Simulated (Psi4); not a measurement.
# BeF2 (SMILES [F][Be][F]) at 3 levels

Wanted: a comparison of 3 runs (B3LYP/6-31G*, TPSSh/cc-pVTZ, CISD/aug-cc-pVDZ) of BeF2. 

The calculation is run with Psi4 1.11.

## (1) The structure to begin with

The species is BeF2 (3 atoms), meant as a singlet with charge 0. SMILES: `[F][Be][F]`. The shape comes from GFN2-xTB, which is rough for such elements, and wasn't checked as a minimum.

Bond lengths: Be1–F2 1.369 Å, Be1–F3 1.369 Å. Angles: F2–Be1–F3 179.6°.

## (2) Energy and forces at B3LYP/6-31G(d) (spherical functions) (run 1)

The input, input.inp:

```
memory 1600 mb

molecule {
  0 1
  Be    -0.002860    -0.001640    -0.000220
  F     -0.015000    -0.019520     1.368760
  F      0.017860     0.021150    -1.368540
  symmetry c1
  no_reorient
  no_com
}

set {
  basis                6-31G*
  puream               true
  e_convergence        1e-09
  d_convergence        1e-08
  scf_type             pk
  dft_radial_points    99
  dft_spherical_points 590
}

e_tot, wfn = gradient("b3lyp", return_wfn=True)
print_variables()
```

Run with:

```bash
$ psi4 input.inp input.out -n 1
```

input.out:

```text
[...]
  Running in c1 symmetry.
[...]
  Nuclear repulsion =   43.489081223985373
[...]
  Multiplicity = 1
[...]
  Nalpha       = 11
  Nbeta        = 11
[...]
    Number of basis functions: 42
[...]
   @RKS iter   1:  -214.45553586904856   -5.72360e-01   1.53258e-02 ADIIS/DIIS
[...]
   @RKS iter   9:  -214.58897850330791   -1.30740e-12   7.57020e-10 DIIS
[...]
    Orbital Energies [Eh]
    ---------------------
    Doubly Occupied:
       1A    -24.668561     2A    -24.668454     3A     -4.055105
       4A     -1.158343     5A     -1.150995     6A     -0.466039
       7A     -0.455137     8A     -0.426202     9A     -0.426202
      10A     -0.399003    11A     -0.399003
[...]
  @RKS Final Energy:  -214.58897850330791
   => Energetics <=
    Nuclear Repulsion Energy =             43.4890812239853730
    One-Electron Energy =                -385.7112934779200373
    Two-Electron Energy =                 146.9990930492340055
    DFT Exchange-Correlation Energy =     -19.3658592986072264
    Empirical Dispersion Energy =           0.0000000000000000
    VV10 Nonlocal Energy =                  0.0000000000000000
    Total Energy =                       -214.5889785033079136
[...]
 Multipole Moments:
 ------------------------------------------------------------------------------------
     Multipole            Electronic (a.u.)      Nuclear  (a.u.)        Total (a.u.)
 ------------------------------------------------------------------------------------
 L = 1.  Multiply by 2.5417464519 to convert [e a0] to [Debye]
 Dipole X            :         -0.0350756            0.0270231           -0.0080526
 Dipole Y            :         -0.0199321            0.0153257           -0.0046064
 Dipole Z            :         -0.0029198            0.0020787           -0.0008411
 Magnitude           :                                                    0.0093150
[...]
  -Total Gradient:
     Atom            X                  Y                   Z
    ------   -----------------  -----------------  -----------------
       1       -0.000161070059    -0.000089385465    -0.000361819346
       2        0.000210522339     0.000205368624    -0.010621447110
       3       -0.000049929003    -0.000116256301     0.010983271414
[...]
```

It took 2.5 s on 1 thread of AMD EPYC 9R45 (Zen 5), shared host; peak memory 0.4 GiB.

## (3) Energy and forces at TPSSh/cc-pVTZ (run 2)

The input, job.inp:

```
memory 1600 mb

molecule molecule1 {
  0 1
  Be    -0.002860    -0.001640    -0.000220
  F     -0.015000    -0.019520     1.368760
  F      0.017860     0.021150    -1.368540
  symmetry c1
  no_reorient
  no_com
}

set globals {
  basis                cc-pVTZ
  reference            rks
  puream               true
  e_convergence        1e-09
  d_convergence        1e-08
  scf_type             pk
  dft_radial_points    99
  dft_spherical_points 590
}

e_tot, wfn = gradient("tpssh", return_wfn=True)
oeprop(wfn, "LOWDIN_CHARGES", "MULLIKEN_CHARGES", "QUADRUPOLE", title="TPSSH")
print_variables()
```

Run with:

```bash
$ psi4 -i job.inp -o job.out -n 1
```

job.out, shortened:

```text
[...]
  Running in c1 symmetry.
[...]
  Nuclear repulsion =   43.489081223985373
[...]
  Multiplicity = 1
[...]
  Nalpha       = 11
  Nbeta        = 11
[...]
    Number of basis functions: 90
[...]
   @RKS iter   1:  -214.50098394968040   -5.93685e-01   8.44592e-03 ADIIS/DIIS
[...]
   @RKS iter   9:  -214.67081291281659   -1.40972e-11   9.17244e-09 DIIS
[...]
  @RKS Final Energy:  -214.67081291281659
   => Energetics <=
    Nuclear Repulsion Energy =             43.4890812239853730
    One-Electron Energy =                -385.6745556784838413
    Two-Electron Energy =                 149.1513056727089861
    DFT Exchange-Correlation Energy =     -21.6366441310270794
    Empirical Dispersion Energy =           0.0000000000000000
    VV10 Nonlocal Energy =                  0.0000000000000000
    Total Energy =                       -214.6708129128165865
[...]
  -Total Gradient:
     Atom            X                  Y                   Z
    ------   -----------------  -----------------  -----------------
       1       -0.000190309119    -0.000106334543    -0.000336914822
       2        0.000214740533     0.000200242129    -0.009676282487
       3       -0.000022645292    -0.000092885235     0.010013306792
[...]
 Multipole Moments:
 ------------------------------------------------------------------------------------
     Multipole            Electronic (a.u.)      Nuclear  (a.u.)        Total (a.u.)
 ------------------------------------------------------------------------------------
 L = 1.  Multiply by 2.5417464519 to convert [e a0] to [Debye]
 Dipole X            :         -0.0355893            0.0270231           -0.0085662
 Dipole Y            :         -0.0202257            0.0153257           -0.0049001
 Dipole Z            :         -0.0029926            0.0020787           -0.0009139
 Magnitude           :                                                    0.0099109
 L = 2.  Multiply by 1.3450342976 to convert [e a0^2] to [Debye ang]
 Quadrupole XX       :         -9.5348312            0.0176001           -9.5172310
 Quadrupole XY       :         -0.0226005            0.0216178           -0.0009827
[...]
  Mulliken Charges: (a.u.)
   Center  Symbol    Alpha    Beta     Spin     Total
[...]
```

Wall time 12 s (1 thread of AMD EPYC 9R45 (Zen 5), shared host); peak memory 0.9 GiB.

## (4) The energy at CISD/aug-cc-pVDZ (run 3)

The input, input.in:

```
memory 1600 MB

molecule mol {
  0 1
  Be    -0.00540462    -0.00309915    -0.00041574
  F     -0.02834589    -0.03688745     2.58658153
  F      0.03375051     0.03996771    -2.58616579
  units bohr
}

set globals {
  basis       aug-cc-pVDZ
  scf_type    pk
  freeze_core true
}

energy_value = energy('cisd')
print_variables()
```

Run with:

```bash
$ psi4 input.in input.out -n 1
```

input.out:

```text
[...]
  Running in cs symmetry.
[...]
  Nuclear repulsion =   43.489081251038797
[...]
  Multiplicity = 1
[...]
  Nalpha       = 11
  Nbeta        = 11
[...]
    Number of basis functions: 69
[...]
   @RHF iter   1:  -213.59404802020228   -1.14160e+00   1.08229e-02 DIIS/ADIIS
[...]
   @RHF iter  10:  -213.70166998353127   -2.01794e-12   2.31933e-09 DIIS
[...]
    Orbital Energies [Eh]
    ---------------------
    Doubly Occupied:
       1Ap   -26.289289     2Ap   -26.289208     3Ap    -4.731684
       4Ap    -1.577914     5Ap    -1.570157     6Ap    -0.708406
       7Ap    -0.696433     1App   -0.658510     8Ap    -0.658510
       2App   -0.635109     9Ap    -0.635108
[...]
  @RHF Final Energy:  -213.70166998353127
   => Energetics <=
    Nuclear Repulsion Energy =             43.4890812510387974
    One-Electron Energy =                -385.4808455251317127
    Two-Electron Energy =                 128.2900942905616546
    Total Energy =                       -213.7016699835312750
[...]
 Multipole Moments:
 ------------------------------------------------------------------------------------
     Multipole            Electronic (a.u.)      Nuclear  (a.u.)        Total (a.u.)
 ------------------------------------------------------------------------------------
 L = 1.  Multiply by 2.5417464519 to convert [e a0] to [Debye]
 Dipole X            :          0.0135274           -0.0020331            0.0114944
 Dipole Y            :         -0.0011788            0.0001357           -0.0010431
 Dipole Z            :          0.0000000            0.0000000            0.0000000
 Magnitude           :                                                    0.0115416
[...]
      * SCS-MP2 total energy:                 -214.137238864121
[...]
      * MP2 total energy:                     -214.154727002569
[...]
      * CISD total energy:                    -214.121692483344
[...]
```

Wall time 2.7 s (1 thread of AMD EPYC 9R45 (Zen 5), shared host); peak memory 0.3 GiB.

## (5) The series

| run | level | task | frozen core orbitals | energy (Eh) | dipole moment (D) | HOMO energy (eV) | LUMO energy (eV) | wall time |
| --- | --- | --- | --- | --- | --- | --- | --- | --- |
| 1 | B3LYP/6-31G* (spherical functions) | gradient | 0 | -214.588979 | 0.02 | -10.86 | 0.06 | 2.5 s |
| 2 | TPSSh/cc-pVTZ | gradient | 0 | -214.670813 | 0.03 | -10.51 | -0.70 | 12 s |
| 3 | CISD/aug-cc-pVDZ | energy | 3 | -214.121692 | – | -17.28 | 0.57 | 2.7 s |

## (6) Outcome

```
                                          quantity          value
                               run 3: total energy  -214.12169 Eh
        run 3: HOMO energy (Hartree–Fock orbitals)      -17.28 eV
        run 3: LUMO energy (Hartree–Fock orbitals)        0.57 eV
      run 3: HOMO–LUMO gap (Hartree–Fock orbitals)       17.85 eV
run 3: correlation energy (3 core orbitals frozen)     -420.0 mEh
```

**Reading.** Totals of different functionals can't be ranked against each other. All runs together took 18 s, the longest 12 s.
